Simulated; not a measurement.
# HfSbH: one candidate of a structure search, part 2 of 3

Where does this trial cell of HfSbH go when cell and atoms are let free?

DFT PBE, scalar-relativistic, plane waves, PAW. Earlier steps stand in the parts before.

## Step 3: A loose first relaxation

Input file input.yaml:

```yaml
crystal:
  lattice:
    - [3.67781087, 0.0, 0.0]
    - [0.0, 3.67781087, 0.0]
    - [0.0, 0.0, 4.41726288]
  atoms:
    - { symbol: Hf, position: [0.0, 0.0, 0.5] }
    - { symbol: Sb, position: [0.5, 0.5, 0.5] }
    - { symbol: H, position: [0.5, 0.5, 0.0] }
basis:
  ecutwfc: 420
kpoints:
  mp_grid: { grid: [6, 6, 4] }
hamiltonian:
  xc: pbe
scf:
  occupations: { method: gaussian, width: 0.1 }
  lower_state_search: "off"
output:
  forces: true
  stress: true
  eigenvalues: true
relax:
  adjacent_minimum: "off"
  f_tol: 0.04
  max_steps: 70
  cell: { stress_tol: 0.4 }
```

On the command line:

```sh
dft run input.yaml --threads 1 --pin off --max-ram 2048MiB --backend cpu --events-out ev --progress --plain --runs-dir out
```

The program printed:

```text
Warning: RAYON_NUM_THREADS=1 ignored (pool sized by the plan → 1); use --threads N
Engine: dft, x86_64-unknown-linux-gnu
Pseudopotentials: kind: paw
Pseudopotential: Hf, paw, valence charge 26, recommended cutoff 420 eV (normal), Hf.paw
Pseudopotential: Sb, paw, valence charge 15, recommended cutoff 420 eV (normal), Sb.paw
Pseudopotential: H, paw, valence charge 1, recommended cutoff 420 eV (normal), H.paw
Functional definition: PBE
  parameter kappa = 0.804
  parameter beta = 0.06672455060314922
  exchange = pbe_x(kappa = kappa, mu = beta*pi^2/3)
  correlation = pbe_c(beta = beta)
Crystal: 3 atoms, lattice volume = 59.749 Å³
Basis set: ecut = 420 eV, 1183 PW (Γ), exchange–correlation on 50×50×60 points (8 copies of the dense FFT grid, shifted against one another)
Bands: 26, of which v1, the nominal top of the filled ones, is band 21 counted from 1 (20 counted from 0)
Symmetry: 16 space group operations
Space group: P4/mmm (ITA 123), of the structure as read, at distance tolerance 3.9e-5 Å
k-points: 30 of 144
Non-local potential: Hf, projectors of the file, l = 0: 3, l = 1: 2, l = 2: 2, l = 3: 3
Non-local potential: Sb, projectors of the file, l = 0: 2, l = 1: 2, l = 2: 2, l = 3: 2
Non-local potential: H, projectors of the file, l = 0: 2, l = 1: 1
PAW form: soft (Blöchl's): semilocal exchange-correlation on the pseudo side does not see the compensation charge
PAW one-centre angular grid: Hf, 590 points (default); XC on 64 Gauss nodes
PAW one-centre angular grid: Sb, 590 points (default); XC on 64 Gauss nodes
PAW one-centre angular grid: H, 110 points (default); XC on 64 Gauss nodes
Initial density: superposition of atomic densities (neutral atoms: chi_scale 0, normalization atom), corrected by the library's trained network
Initial wavefunctions: pseudopotential atomic-orbital guess
Functional: x = pbe(κ = 0.804, μ = 0.2195149727645171), c = pbe(β = 0.06672455060314922)
SCF iter   1: F=—  HF=-22218.311768 eV  |F-HF|=—  |Δ(HF+E_count)|=         —  Δρ=6.57e-3  dr2=3.84e-2  ethr=1.77e-3  ⟨swp⟩=5.5  Hψ=3168  notcnv=0
preconditioner: auto → LDOS  [metal: Δε(μ)=0.029 eV  Ē_g=11.532 eV  σ=0.100 eV  W_gap=0.16  n_scr=18 (ndim 8)  ℏωp=23.5 eV  f_vac=0.054  D(μ)=4.20/eV (n_scr^D=40)  β→1.0]
SCF iter   2: F=—  HF=-22218.297749 eV  |F-HF|=—  |Δ(HF+E_count)|=   1.40e-2  Δρ=2.40e-3  dr2=4.58e-3  ethr=9.14e-5  ⟨swp⟩=2.0  Hψ=1287  notcnv=0  defer=7
SCF iter   3: F=—  HF=-22218.300308 eV  |F-HF|=—  |Δ(HF+E_count)|=   2.56e-3  Δρ=1.15e-3  dr2=1.02e-3  ethr=1.09e-5  ⟨swp⟩=2.0  Hψ=1398  notcnv=0  defer=7
SCF iter   4: F=—  HF=-22218.300269 eV  |F-HF|=—  |Δ(HF+E_count)|=   3.86e-5  Δρ=7.38e-4  dr2=3.79e-4  ethr=2.44e-6  ⟨swp⟩=2.0  Hψ=1404  notcnv=0  defer=7
SCF iter   5: F=—  HF=-22218.300127 eV  |F-HF|=—  |Δ(HF+E_count)|=   1.42e-4  Δρ=2.94e-4  dr2=7.20e-5  ethr=9.03e-7  ⟨swp⟩=2.0  Hψ=1398  notcnv=0  defer=7
SCF iter   6: F=—  HF=-22218.300224 eV  |F-HF|=—  |Δ(HF+E_count)|=   9.76e-5  Δρ=1.18e-4  dr2=1.19e-5  ethr=1.71e-7  ⟨swp⟩=2.0  Hψ=884  notcnv=0  defer=7
SCF iter   7: F=—  HF=-22218.300235 eV  |F-HF|=—  |Δ(HF+E_count)|=   1.02e-5  Δρ=3.30e-5  dr2=6.56e-7  ethr=2.83e-8  ⟨swp⟩=2.1  Hψ=928  notcnv=0  defer=7
SCF iter   8: F=—  HF=-22218.300235 eV  |F-HF|=—  |Δ(HF+E_count)|=   6.08e-7  Δρ=1.31e-5  dr2=1.10e-7  ethr=1.56e-9  ⟨swp⟩=2.0  Hψ=1287  notcnv=0  defer=7
SCF iter   9: F=-22218.300235 eV  HF=-22218.300235 eV  |F-HF|=7.64e-9  |Δ(HF+E_count)|=   4.69e-8  Δρ=3.32e-6  dr2=6.09e-9  ethr=2.38e-10  ⟨swp⟩=6.7  Hψ=3085  notcnv=0
SCF 1 converged in 9 iterations: F = -22218.300235 eV  dr2 = 6.09e-9
relax step   1: F+E_penalty+E_count = -22218.30023532 eV  Δ(F+E_penalty+E_count) = +0.000e0 eV  max|allowed force component| = 4.437e-30 eV/Å  Δτ_max = 0.0000 Å  P = +18.991 GPa  Ω = 59.749 Å³  (9 SCF iters, dr2 threshold 1.00e-7 eV, accepted)
Crystal: 3 atoms, lattice volume = 64.859 Å³
Basis set: ecut = 420 eV, 1295 PW (Γ), exchange–correlation on 50×50×60 points (8 copies of the dense FFT grid, shifted against one another)
Initial density: handed on by an earlier stage of this run
Initial wavefunctions: those handed on with the density
iter 1 solved again at ethr=4.06e-4 eV; its pass at ethr=3.10e-3 eV (dr2=1.70e-1 eV) is discarded
SCF iter   1: F=—  HF=-22219.226231 eV  |F-HF|=—  |Δ(HF+E_count)|=         —  Δρ=1.14e-2  dr2=1.72e-1  ethr=4.06e-4  ⟨swp⟩=1.1  Hψ=4718  notcnv=0
preconditioner: auto → LDOS  [metal: Δε(μ)=0.053 eV  Ē_g=11.362 eV  σ=0.100 eV  W_gap=0.29  n_scr=18 (ndim 8)  ℏωp=22.6 eV  f_vac=0.032  D(μ)=3.37/eV (n_scr^D=28)  β→1.0]
SCF iter   2: F=—  HF=-22219.166635 eV  |F-HF|=—  |Δ(HF+E_count)|=   5.96e-2  Δρ=5.51e-3  dr2=2.03e-2  ethr=4.06e-4  ⟨swp⟩=3.3  Hψ=1438  notcnv=0
SCF iter   3: F=—  HF=-22219.176044 eV  |F-HF|=—  |Δ(HF+E_count)|=   9.41e-3  Δρ=2.05e-3  dr2=6.04e-3  ethr=4.83e-5  ⟨swp⟩=2.0  Hψ=1715  notcnv=0  defer=9
SCF iter   4: F=—  HF=-22219.176142 eV  |F-HF|=—  |Δ(HF+E_count)|=   9.81e-5  Δρ=1.01e-3  dr2=1.03e-3  ethr=1.44e-5  ⟨swp⟩=2.3  Hψ=1341  notcnv=0  defer=9
SCF iter   5: F=—  HF=-22219.176053 eV  |F-HF|=—  |Δ(HF+E_count)|=   8.88e-5  Δρ=4.56e-4  dr2=2.11e-4  ethr=2.45e-6  ⟨swp⟩=2.1  Hψ=1362  notcnv=0  defer=9
SCF iter   6: F=—  HF=-22219.176101 eV  |F-HF|=—  |Δ(HF+E_count)|=   4.81e-5  Δρ=1.43e-4  dr2=1.05e-5  ethr=5.01e-7  ⟨swp⟩=2.0  Hψ=1373  notcnv=0  defer=9
SCF iter   7: F=—  HF=-22219.176121 eV  |F-HF|=—  |Δ(HF+E_count)|=   1.99e-5  Δρ=4.37e-5  dr2=1.12e-6  ethr=2.51e-8  ⟨swp⟩=2.1  Hψ=1338  notcnv=0  defer=9
SCF iter   8: F=-22219.176123 eV  HF=-22219.176123 eV  |F-HF|=7.30e-8  |Δ(HF+E_count)|=   1.81e-6  Δρ=9.74e-6  dr2=7.18e-8  ethr=7.14e-10  ⟨swp⟩=7.9  Hψ=4084  notcnv=0
SCF 2 converged in 8 iterations: F = -22219.176123 eV  dr2 = 7.18e-8
relax step   2: F+E_penalty+E_count = -22219.17612315 eV  Δ(F+E_penalty+E_count) = -8.759e-1 eV  max|allowed force component| = 8.842e-30 eV/Å  Δτ_max = 0.0000 Å  P = +6.836 GPa  Ω = 64.859 Å³  energy of the carried Pulay correction = -2.108e-3 eV  (8 SCF iters, dr2 threshold 3.00e-7 eV, accepted)
Crystal: 3 atoms, lattice volume = 65.362 Å³
Basis set: ecut = 420 eV, 1293 PW (Γ), exchange–correlation on 50×50×60 points (8 copies of the dense FFT grid, shifted against one another)
iter 1 solved again at ethr=1.55e-4 eV; its pass at ethr=3.10e-3 eV (dr2=6.52e-2 eV) is discarded
SCF iter   1: F=—  HF=-22219.556245 eV  |F-HF|=—  |Δ(HF+E_count)|=         —  Δρ=8.50e-3  dr2=6.61e-2  ethr=1.55e-4  ⟨swp⟩=1.5  Hψ=4827  notcnv=0
preconditioner: auto → LDOS  [metal: Δε(μ)=0.018 eV  Ē_g=11.381 eV  σ=0.100 eV  W_gap=0.10  n_scr=18 (ndim 8)  ℏωp=22.5 eV  f_vac=0.020  D(μ)=3.79/eV (n_scr^D=32)  β→1.0]
SCF iter   2: F=—  HF=-22219.536087 eV  |F-HF|=—  |Δ(HF+E_count)|=   2.02e-2  Δρ=4.19e-3  dr2=1.62e-2  ethr=1.55e-4  ⟨swp⟩=2.0  Hψ=1405  notcnv=0
SCF iter   3: F=—  HF=-22219.538534 eV  |F-HF|=—  |Δ(HF+E_count)|=   2.45e-3  Δρ=1.19e-3  dr2=1.26e-3  ethr=3.86e-5  ⟨swp⟩=2.0  Hψ=1491  notcnv=0  defer=1
SCF iter   4: F=—  HF=-22219.538886 eV  |F-HF|=—  |Δ(HF+E_count)|=   3.52e-4  Δρ=8.13e-4  dr2=4.78e-4  ethr=3.01e-6  ⟨swp⟩=2.0  Hψ=1399  notcnv=0  defer=1
SCF iter   5: F=—  HF=-22219.539052 eV  |F-HF|=—  |Δ(HF+E_count)|=   1.66e-4  Δρ=4.56e-4  dr2=1.20e-4  ethr=1.14e-6  ⟨swp⟩=2.0  Hψ=1412  notcnv=0  defer=1
SCF iter   6: F=—  HF=-22219.539217 eV  |F-HF|=—  |Δ(HF+E_count)|=   1.65e-4  Δρ=1.65e-4  dr2=1.00e-5  ethr=2.86e-7  ⟨swp⟩=2.7  Hψ=1421  notcnv=0  defer=1
SCF iter   7: F=—  HF=-22219.539243 eV  |F-HF|=—  |Δ(HF+E_count)|=   2.60e-5  Δρ=5.31e-5  dr2=1.12e-6  ethr=2.38e-8  ⟨swp⟩=2.0  Hψ=1287  notcnv=0  defer=1
SCF iter   8: F=-22219.539246 eV  HF=-22219.539246 eV  |F-HF|=6.53e-8  |Δ(HF+E_count)|=   2.81e-6  Δρ=1.44e-5  dr2=9.67e-8  ethr=7.14e-10  ⟨swp⟩=7.9  Hψ=4047  notcnv=0
SCF 3 converged in 8 iterations: F = -22219.539246 eV  dr2 = 9.67e-8
relax step   3: F+E_penalty+E_count = -22219.53924573 eV  Δ(F+E_penalty+E_count) = -3.631e-1 eV  max|allowed force component| = 2.202e-29 eV/Å  Δτ_max = 0.0000 Å  P = +2.954 GPa  Ω = 65.362 Å³  energy of the carried Pulay correction = -2.380e-3 eV  (8 SCF iters, dr2 threshold 3.00e-7 eV, accepted)
Crystal: 3 atoms, lattice volume = 64.853 Å³
Basis set: ecut = 420 eV, 1261 PW (Γ), exchange–correlation on 50×50×60 points (8 copies of the dense FFT grid, shifted against one another)
iter 1 solved again at ethr=7.57e-5 eV; its pass at ethr=3.10e-3 eV (dr2=3.18e-2 eV) is discarded
SCF iter   1: F=—  HF=-22219.628285 eV  |F-HF|=—  |Δ(HF+E_count)|=         —  Δρ=6.70e-3  dr2=3.26e-2  ethr=7.57e-5  ⟨swp⟩=1.9  Hψ=5334  notcnv=0
preconditioner: auto → LDOS  [metal: Δε(μ)=0.014 eV  Ē_g=11.416 eV  σ=0.100 eV  W_gap=0.08  n_scr=18 (ndim 8)  ℏωp=22.6 eV  f_vac=0.018  D(μ)=4.47/eV (n_scr^D=48)  β→1.0]
SCF iter   2: F=—  HF=-22219.618735 eV  |F-HF|=—  |Δ(HF+E_count)|=   9.55e-3  Δρ=2.72e-3  dr2=9.34e-3  ethr=7.57e-5  ⟨swp⟩=2.0  Hψ=1081  notcnv=0
SCF iter   3: F=—  HF=-22219.620330 eV  |F-HF|=—  |Δ(HF+E_count)|=   1.59e-3  Δρ=1.32e-3  dr2=1.59e-3  ethr=2.22e-5  ⟨swp⟩=2.0  Hψ=1276  notcnv=0
SCF iter   4: F=—  HF=-22219.620793 eV  |F-HF|=—  |Δ(HF+E_count)|=   4.63e-4  Δρ=9.99e-4  dr2=8.57e-4  ethr=3.78e-6  ⟨swp⟩=2.1  Hψ=1457  notcnv=0
SCF iter   5: F=—  HF=-22219.620570 eV  |F-HF|=—  |Δ(HF+E_count)|=   2.23e-4  Δρ=5.07e-4  dr2=1.34e-4  ethr=2.04e-6  ⟨swp⟩=2.4  Hψ=1539  notcnv=0
SCF iter   6: F=—  HF=-22219.620830 eV  |F-HF|=—  |Δ(HF+E_count)|=   2.60e-4  Δρ=1.97e-4  dr2=1.21e-5  ethr=3.19e-7  ⟨swp⟩=2.0  Hψ=1297  notcnv=0
SCF iter   7: F=—  HF=-22219.620864 eV  |F-HF|=—  |Δ(HF+E_count)|=   3.39e-5  Δρ=6.73e-5  dr2=1.81e-6  ethr=2.88e-8  ⟨swp⟩=2.4  Hψ=1373  notcnv=0
SCF iter   8: F=—  HF=-22219.620867 eV  |F-HF|=—  |Δ(HF+E_count)|=   3.30e-6  Δρ=2.30e-5  dr2=3.69e-7  ethr=4.31e-9  ⟨swp⟩=2.0  Hψ=1332  notcnv=0
SCF iter   9: F=-22219.620867 eV  HF=-22219.620867 eV  |F-HF|=2.29e-8  |Δ(HF+E_count)|=   7.96e-8  Δρ=7.41e-6  dr2=3.54e-8  ethr=7.14e-10  ⟨swp⟩=7.5  Hψ=4075  notcnv=0
SCF 4 converged in 9 iterations: F = -22219.620867 eV  dr2 = 3.54e-8
relax step   4: F+E_penalty+E_count = -22219.62086746 eV  Δ(F+E_penalty+E_count) = -8.162e-2 eV  max|allowed force component| = 3.708e-29 eV/Å  Δτ_max = 0.0000 Å  P = +1.520 GPa  Ω = 64.853 Å³  energy of the carried Pulay correction = -2.254e-3 eV  (9 SCF iters, dr2 threshold 3.00e-7 eV, accepted)
Crystal: 3 atoms, lattice volume = 66.450 Å³
Basis set: ecut = 420 eV, 1333 PW (Γ), exchange–correlation on 50×50×60 points (8 copies of the dense FFT grid, shifted against one another)
iter 1 solved again at ethr=1.21e-5 eV; its pass at ethr=3.10e-3 eV (dr2=5.10e-3 eV) is discarded
SCF iter   1: F=—  HF=-22219.630912 eV  |F-HF|=—  |Δ(HF+E_count)|=         —  Δρ=1.76e-3  dr2=5.15e-3  ethr=1.21e-5  ⟨swp⟩=2.0  Hψ=4782  notcnv=0
preconditioner: auto → LDOS  [metal: Δε(μ)=0.040 eV  Ē_g=11.393 eV  σ=0.100 eV  W_gap=0.22  n_scr=18 (ndim 8)  ℏωp=22.3 eV  f_vac=0.029  D(μ)=4.49/eV (n_scr^D=48)  β→1.0]
SCF iter   2: F=—  HF=-22219.629724 eV  |F-HF|=—  |Δ(HF+E_count)|=   1.19e-3  Δρ=9.76e-4  dr2=7.80e-4  ethr=1.21e-5  ⟨swp⟩=2.6  Hψ=1349  notcnv=0
SCF iter   3: F=—  HF=-22219.629731 eV  |F-HF|=—  |Δ(HF+E_count)|=   7.17e-6  Δρ=4.26e-4  dr2=3.15e-4  ethr=1.86e-6  ⟨swp⟩=2.0  Hψ=1402  notcnv=0
SCF iter   4: F=—  HF=-22219.629682 eV  |F-HF|=—  |Δ(HF+E_count)|=   4.92e-5  Δρ=2.21e-4  dr2=7.35e-5  ethr=7.51e-7  ⟨swp⟩=2.0  Hψ=1348  notcnv=0
SCF iter   5: F=—  HF=-22219.629829 eV  |F-HF|=—  |Δ(HF+E_count)|=   1.47e-4  Δρ=9.08e-5  dr2=1.15e-5  ethr=1.75e-7  ⟨swp⟩=2.2  Hψ=1288  notcnv=0
SCF iter   6: F=—  HF=-22219.629831 eV  |F-HF|=—  |Δ(HF+E_count)|=   2.32e-6  Δρ=3.69e-5  dr2=7.15e-7  ethr=2.74e-8  ⟨swp⟩=2.0  Hψ=1226  notcnv=0
SCF iter   7: F=-22219.629833 eV  HF=-22219.629833 eV  |F-HF|=2.79e-7  |Δ(HF+E_count)|=   1.08e-6  Δρ=1.74e-5  dr2=9.64e-8  ethr=7.14e-10  ⟨swp⟩=7.7  Hψ=4203  notcnv=0
SCF 5 converged in 7 iterations: F = -22219.629833 eV  dr2 = 9.64e-8
relax step   5: F+E_penalty+E_count = -22219.62983285 eV  Δ(F+E_penalty+E_count) = -8.965e-3 eV  max|allowed force component| = 1.308e-29 eV/Å  Δτ_max = 0.0000 Å  P = +0.072 GPa  Ω = 66.450 Å³  energy of the carried Pulay correction = -2.857e-3 eV  (7 SCF iters, dr2 threshold 3.00e-7 eV, accepted)
Crystal: 3 atoms, lattice volume = 66.743 Å³
Basis set: ecut = 420 eV, 1341 PW (Γ), exchange–correlation on 50×50×60 points (8 copies of the dense FFT grid, shifted against one another)
iter 1 solved again at ethr=8.90e-7 eV; its pass at ethr=3.10e-3 eV (dr2=3.74e-4 eV) is discarded
SCF iter   1: F=—  HF=-22219.630720 eV  |F-HF|=—  |Δ(HF+E_count)|=         —  Δρ=6.87e-4  dr2=4.53e-4  ethr=8.90e-7  ⟨swp⟩=3.0  Hψ=4699  notcnv=0
preconditioner: auto → LDOS  [metal: Δε(μ)=0.038 eV  Ē_g=11.394 eV  σ=0.100 eV  W_gap=0.21  n_scr=18 (ndim 8)  ℏωp=22.3 eV  f_vac=0.031  D(μ)=4.34/eV (n_scr^D=32)  β→1.0]
SCF iter   2: F=—  HF=-22219.630625 eV  |F-HF|=—  |Δ(HF+E_count)|=   9.43e-5  Δρ=2.21e-4  dr2=6.53e-5  ethr=8.90e-7  ⟨swp⟩=2.0  Hψ=927  notcnv=0
SCF iter   3: F=—  HF=-22219.630784 eV  |F-HF|=—  |Δ(HF+E_count)|=   1.58e-4  Δρ=1.21e-4  dr2=1.72e-5  ethr=1.55e-7  ⟨swp⟩=2.1  Hψ=1078  notcnv=0
SCF iter   4: F=—  HF=-22219.630788 eV  |F-HF|=—  |Δ(HF+E_count)|=   4.08e-6  Δρ=6.45e-5  dr2=2.36e-6  ethr=4.11e-8  ⟨swp⟩=2.0  Hψ=1376  notcnv=0
SCF iter   5: F=—  HF=-22219.630787 eV  |F-HF|=—  |Δ(HF+E_count)|=   1.28e-6  Δρ=3.78e-5  dr2=6.06e-7  ethr=5.62e-9  ⟨swp⟩=3.0  Hψ=1713  notcnv=0
SCF iter   6: F=-22219.630788 eV  HF=-22219.630787 eV  |F-HF|=2.95e-7  |Δ(HF+E_count)|=   8.98e-7  Δρ=1.76e-5  dr2=9.97e-8  ethr=7.14e-10  ⟨swp⟩=7.2  Hψ=4066  notcnv=0
SCF 6 converged in 6 iterations: F = -22219.630788 eV  dr2 = 9.97e-8
relax step   6: F+E_penalty+E_count = -22219.63078771 eV  Δ(F+E_penalty+E_count) = -9.549e-4 eV  max|allowed force component| = 4.404e-30 eV/Å  Δτ_max = 0.0000 Å  P = -0.057 GPa  Ω = 66.743 Å³  energy of the carried Pulay correction = -2.960e-3 eV  (6 SCF iters, dr2 threshold 3.00e-7 eV, accepted)
Basis set: ecut = 420 eV, 1341 PW (Γ), exchange–correlation on 60×60×54 points (8 copies of the dense FFT grid, shifted against one another)
Initial wavefunctions: pseudopotential atomic-orbital guess (no wavefunctions were taken with the density)
iter 1 solved again at ethr=2.18e-7 eV; its pass at ethr=3.10e-3 eV (dr2=9.17e-5 eV) is discarded
SCF iter   1: F=—  HF=-22219.637379 eV  |F-HF|=—  |Δ(HF+E_count)|=         —  Δρ=4.29e-4  dr2=1.42e-5  ethr=2.18e-7  ⟨swp⟩=3.2  Hψ=4908  notcnv=0
preconditioner: auto → LDOS  [metal: Δε(μ)=0.039 eV  Ē_g=11.395 eV  σ=0.100 eV  W_gap=0.21  n_scr=18 (ndim 8)  ℏωp=22.3 eV  f_vac=0.028  D(μ)=4.33/eV (n_scr^D=32)  β→1.0]
SCF iter   2: F=—  HF=-22219.637966 eV  |F-HF|=—  |Δ(HF+E_count)|=   5.87e-4  Δρ=1.50e-4  dr2=1.37e-5  ethr=3.37e-8  ⟨swp⟩=3.0  Hψ=1624  notcnv=0
SCF iter   3: F=—  HF=-22219.637938 eV  |F-HF|=—  |Δ(HF+E_count)|=   2.79e-5  Δρ=6.91e-5  dr2=2.77e-6  ethr=3.25e-8  ⟨swp⟩=3.0  Hψ=1551  notcnv=0
SCF iter   4: F=—  HF=-22219.637939 eV  |F-HF|=—  |Δ(HF+E_count)|=   1.51e-6  Δρ=1.34e-5  dr2=1.78e-7  ethr=6.60e-9  ⟨swp⟩=2.0  Hψ=1417  notcnv=0
SCF iter   5: F=—  HF=-22219.637939 eV  |F-HF|=—  |Δ(HF+E_count)|=   2.61e-8  Δρ=6.02e-6  dr2=5.46e-8  ethr=4.24e-10  ⟨swp⟩=2.0  Hψ=1382  notcnv=0
SCF iter   6: F=—  HF=-22219.637939 eV  |F-HF|=—  |Δ(HF+E_count)|=   2.63e-9  Δρ=2.79e-6  dr2=9.78e-9  ethr=1.30e-10  ⟨swp⟩=2.4  Hψ=1110  notcnv=0
SCF iter   7: F=-22219.637939 eV  HF=-22219.637939 eV  |F-HF|=5.09e-11  |Δ(HF+E_count)|=   1.89e-9  Δρ=5.89e-7  dr2=2.61e-10  ethr=4.57e-12  ⟨swp⟩=3.1  Hψ=3277  notcnv=0
SCF 7 converged in 7 iterations: F = -22219.637939 eV  dr2 = 2.61e-10
relax step   7: F+E_penalty+E_count = -22219.63793938 eV  Δ(F+E_penalty+E_count) = -7.152e-3 eV  max|allowed force component| = 4.207e-30 eV/Å  Δτ_max = 0.0000 Å  P = +0.091 GPa  Ω = 66.743 Å³  stress off target by 1.44e-1 GPa  SCF on the basis re-selected at this cell (its energy is not comparable with the rows above)  (7 SCF iters)
basis re-selected at this cell: Δ(F+E_penalty+E_count) = -7.152e-3 eV, ΔP = +0.147 GPa vs the last step (what re-selecting the basis moved, of the pressure what is left beyond the Pulay correction that the steps carried, after the strain that the cell walked since its last selection, with what the two solves' SCF thresholds leave and, on support functions, any second-order correction that the steps lacked; it is no measure of the basis error at this ecutwfc). The dense FFT grid was sized anew with the basis: this SCF ran on 30×30×27 points, the steps before it on 25×25×30, so part of this shift can come from that change (see relax.cell in the input reference). This SCF's stress stands 1.44e-1 GPa from its target on what of the cell is left free (relax.cell.stress_tol is 4.00e-1 GPa) and its largest allowed force component is 4.21e-30 eV/Å (relax.f_tol is 4.00e-2 eV/Å): within both
SCF converged after 7 iterations
Free energy (F): -22219.637939 eV
Harris-Foulkes:  -22219.637939 eV  (|F-HF|=5.09e-11)
Internal energy: -22219.616300 eV  (E = F + TS)
E sigma→0 (E₀):  -22219.627120 eV
Entropy (-TS):   -0.021640 eV (-7.213 meV/atom)
Fermi energy:    10.774251 eV
--- Per-component energies (eV) ---
  E_band       = -375.443385
  E_kinetic    = 641.033971
  E_local      = -8474.441332  (includes V_loc(G=0)·N_el)
  E_nonlocal   = -879.675940
  E_hartree    = 3890.425688
  E_xc         = -444.963069
  E_vxc        = -370.876781  (∫ρ·V_xc dr)
  E_paw        = -11503.868081  (= ΣΔE_a)
  E_vpaw       = 927.665796  (= ΣTr[D̂ρ^β])
  E_aug_tail   = -0.001069  (compensation charges beyond the density's cutoff)
  E_ewald      = -5448.126467
  E_smearing   = -0.021640  (= −TS)
  E_closure    = 0.000000  (closes the sum)
  Σ components = -22219.637939   (vs F -22219.637939, Δ=0.00e0)
--- Forces (eV/Å), atoms counted from 1 ---
  atom   1  Hf     0.00000000     0.00000000     0.00000000
  atom   2  Sb     0.00000000     0.00000000     0.00000000
  atom   3  H     -0.00000000     0.00000000     0.00000000
  max |Σ_I F_I| component: 6.31e-30 eV/Å
--- Stress (GPa, compression-positive) ---
        0.143918      -0.000000       0.000000
       -0.000000       0.143918       0.000000
        0.000000       0.000000      -0.015854
  P = ⅓ Tr σ = 0.0907 GPa (0.907 kbar)
--- Band table (eV; the first three rows and the last of 30) ---
  k-point 0: bands = ["-52.4023", "-21.0131", "-20.9994", "-20.9994", "-17.8925", "-17.8511", "-17.8358", "-17.8358", "-17.7999", "-2.3989", "-2.3989", "-2.3960", "-2.3939", "-2.3826", "-2.3228", "-2.3228", "-0.3954", "8.9935", "9.5596", "10.1146", "10.1855", "10.1855", "10.4776", "11.6011", "12.5960", "12.5960"]
  k-point 1: bands = ["-52.4020", "-21.0276", "-20.9983", "-20.9983", "-17.8817", "-17.8510", "-17.8372", "-17.8372", "-17.7997", "-2.3977", "-2.3977", "-2.3964", "-2.3963", "-2.3829", "-2.3227", "-2.3227", "0.0348", "6.1376", "9.7001", "10.4279", "10.4279", "10.8644", "11.6497", "12.1326", "12.1326", "12.9504"]
  k-point 2: bands = ["-52.4018", "-21.0421", "-20.9972", "-20.9972", "-17.8709", "-17.8509", "-17.8386", "-17.8386", "-17.7996", "-2.3986", "-2.3968", "-2.3965", "-2.3965", "-2.3832", "-2.3227", "-2.3227", "0.6715", "4.3741", "9.8536", "10.8132", "10.8132", "11.5802", "11.5802", "11.6995", "13.1436", "13.3982"]
  k-point 29: bands = ["-52.4008", "-21.0373", "-21.0249", "-21.0249", "-17.8663", "-17.8519", "-17.8409", "-17.8409", "-17.7832", "-2.3997", "-2.3997", "-2.3958", "-2.3934", "-2.3861", "-2.3201", "-2.3201", "1.7869", "5.1197", "8.2510", "8.2510", "10.0329", "10.0329", "11.8986", "13.2170", "13.5756", "13.6540"]
--- Relaxed structure (6 steps of the walk, 6 accepted, 1 SCFs on fresh bases) ---
  F+E_penalty+E_count = -22219.63793938 eV   max|allowed force component| = 4.207e-30 eV/Å   (the final SCF, on the basis selected at the relaxed cell)
  cell:  # Å, volume = 66.7428 Å³
    - [4.0798808593739695, -4.484297368148054e-33, 0.0]
    - [-4.484297368148054e-33, 4.07988085937397, 0.0]
    - [0.0, 0.0, 4.009674651363291]
  atoms:
    - { symbol: Hf, position: [6.35933170398748e-36, -5.4654668523129136e-37, 0.5] }
    - { symbol: Sb, position: [0.5, 0.5, 0.5] }
    - { symbol: H, position: [0.5, 0.5, 0.0] }
```

Run time: 17 s. Hardware: 1 thread of AMD EPYC 7B13 (Zen 3), shared host; peak memory 0.43 GiB.

Step by step:

| step | E - E(step 1) (eV/cell) | largest force component (eV/Å) | pressure (GPa) | volume (Å³) |
| --- | --- | --- | --- | --- |
| 1 | 0.0000 | 0.0000 | 18.99 | 59.75 |
| 2 | -0.8759 | 0.0000 | 6.84 | 64.86 |
| 3 | -1.2390 | 0.0000 | 2.95 | 65.36 |
| 4 | -1.3206 | 0.0000 | 1.52 | 64.85 |
| 5 | -1.3296 | 0.0000 | 0.07 | 66.45 |
| 6 | -1.3306 | 0.0000 | -0.06 | 66.74 |
| 7 | -1.3377 | 0.0000 | 0.09 | 66.74 |

Step 1 is the start. Step 7 repeats the geometry before it on a plane-wave basis chosen anew for that cell, so its energy need not be comparable with the rows above.

|  | before | after | change |
| --- | --- | --- | --- |
| a (Å) | 3.678 | 4.080 | +10.9 % |
| b (Å) | 3.678 | 4.080 | +10.9 % |
| c (Å) | 4.417 | 4.010 | -9.2 % |
| volume (Å³/atom) | 19.92 | 22.25 | +11.7 % |
| shortest distance (Å) | 2.209 | 2.005 | -9.2 % |
| space group (0.01 Å) | P4/mmm | P4/mmm | same |

Forces and stress were held to the start's 16 operations: a distortion of lower symmetry was not tested.

(Part 2 of 3 ends here.)
